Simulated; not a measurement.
# GaP₂H+ (doublet): inputs that go wrong

2 inputs are run for GaP₂H+ (doublet) as typed; the log has to tell whether the result can be used and what must change.

Computed with an electronic-structure code, Gaussian basis. Level: the settings change from run to run.

18 further runs of the same task are left out: 8 that didn't finish, 10 set aside as unsound or not needed. Runs told in other sessions of the task aren't counted.

**1. The geometry**

The geometry is a PBE0/def2-TZVP stationary point (not a proven minimum) of the parent state, kept for this charge and spin. No spin-orbit coupling is included. The filled d shell of Ga may be among the frozen orbitals whatever the setting's name suggests.

4 atoms, charge 1, spin multiplicity 2.

Atoms are counted from 1 here; the program's logs count them from 0.

Bond lengths: Ga1–P2 2.452 Å, P2–P3 1.942 Å, P2–H4 1.608 Å. Angles: Ga1–P2–P3 168.7°, Ga1–P2–H4 53.9°, P3–P2–H4 114.8°.

**2. Attempt 1**

Input file in.yaml:

```yaml
crystal:
  periodic: [false, false, false]
  atoms:
    - {symbol: Ga, position_ang: [-0.000007, -0.263635, 2.103509]}
    - {symbol: P, position_ang: [0.000002, -0.446508, -0.341417]}
    - {symbol: P, position_ang: [-0.000010, -0.209151, -2.268564]}
    - {symbol: H, position_ang: [0.000015, 0.919293, 0.506472]}
basis:
  gaussian: {orbitals: def2-SVPD}
total_charge: 1
magnetization: {spin_polarized: false, initial_magnetization: 1}
correlation: {method: afqmc, electrons: outside_noble_gas}
output: {forces: true}
```

Started as:

```
> dft run in.yaml --threads 1 --pin off --events-out ev --progress --plain --max-ram 2393MiB
```

Output:

```text
Error: YAML parse error: error: line 12 column 23: unknown variant `afqmc`, expected one of mp2, rpa, ccsd, ccsd_t, bccd, bccd_t, ccsdt, ccsdt_q, ccsdt_q_b, ccsdtq, fci, sc_nevpt2, fic_nevpt4_sd, fic_mrcisd_q, fic_mrcisd_q_relaxed
  --> <input>:12:23
   |
10 | total_charge: 1
11 | magnetization: {spin_polarized: false, initial_magnetization: 1}
12 | correlation: {method: afqmc, electrons: outside_noble_gas}
   |                       ^ unknown variant `afqmc`, expected one of mp2, rpa, ccsd, ccsd_t, bccd, bccd_t, ccsdt, ccsdt_q, ccsdt_q_b, ccsdtq, fci, sc_nevpt2, fic_nevpt4_sd, fic_mrcisd_q, fic_mrcisd_q_relaxed
13 | output: {forces: true}
   |
```

Run time: 0.03 s. Hardware: 1 thread of Intel Xeon Platinum 8488C, shared host.

**Diagnosis.** The run was refused. The method's name isn't one that the program knows. Cure: name one from the list in the message.

**3. Attempt 2**

Input file in.yaml:

```yaml
crystal:
  periodic: [false, false, false]
  atoms:
    - {symbol: Ga, position_ang: [-0.000007, -0.263635, 2.103509]}
    - {symbol: P, position_ang: [0.000002, -0.446508, -0.341417]}
    - {symbol: P, position_ang: [-0.000010, -0.209151, -2.268564]}
    - {symbol: H, position_ang: [0.000015, 0.919293, 0.506472]}
basis:
  gaussian: {orbitals: STO-3G}
total_charge: 1
magnetization: {spin_polarized: false, initial_magnetization: 2}
correlation: {active_space: {window: {electrons: 1, orbitals: 3}}}
output: {forces: true}
```

The command is unchanged.

Output:

```text
Error: a molecule whose nuclei and cores have a total charge of 62 cannot have a net charge of 1 together with 2 unpaired electrons
```

It took 0.03 s on 1 thread of Intel Xeon Platinum 8488C, shared host.

**Diagnosis.** The run was refused. The number of unpaired electrons doesn't fit the electron count. Cure: make charge and initial_magnetization agree.

**4. How the runs ended**

| attempt | level | ended | cause | time |
| --- | --- | --- | --- | --- |
| 1 | 'afqmc'/def2-SVPD | refused | the method's name isn't one that the program knows | 0.03 s |
| 2 | CASSCF(1,3)/STO-3G | refused | the number of unpaired electrons doesn't fit the electron count | 0.03 s |

2 refused.
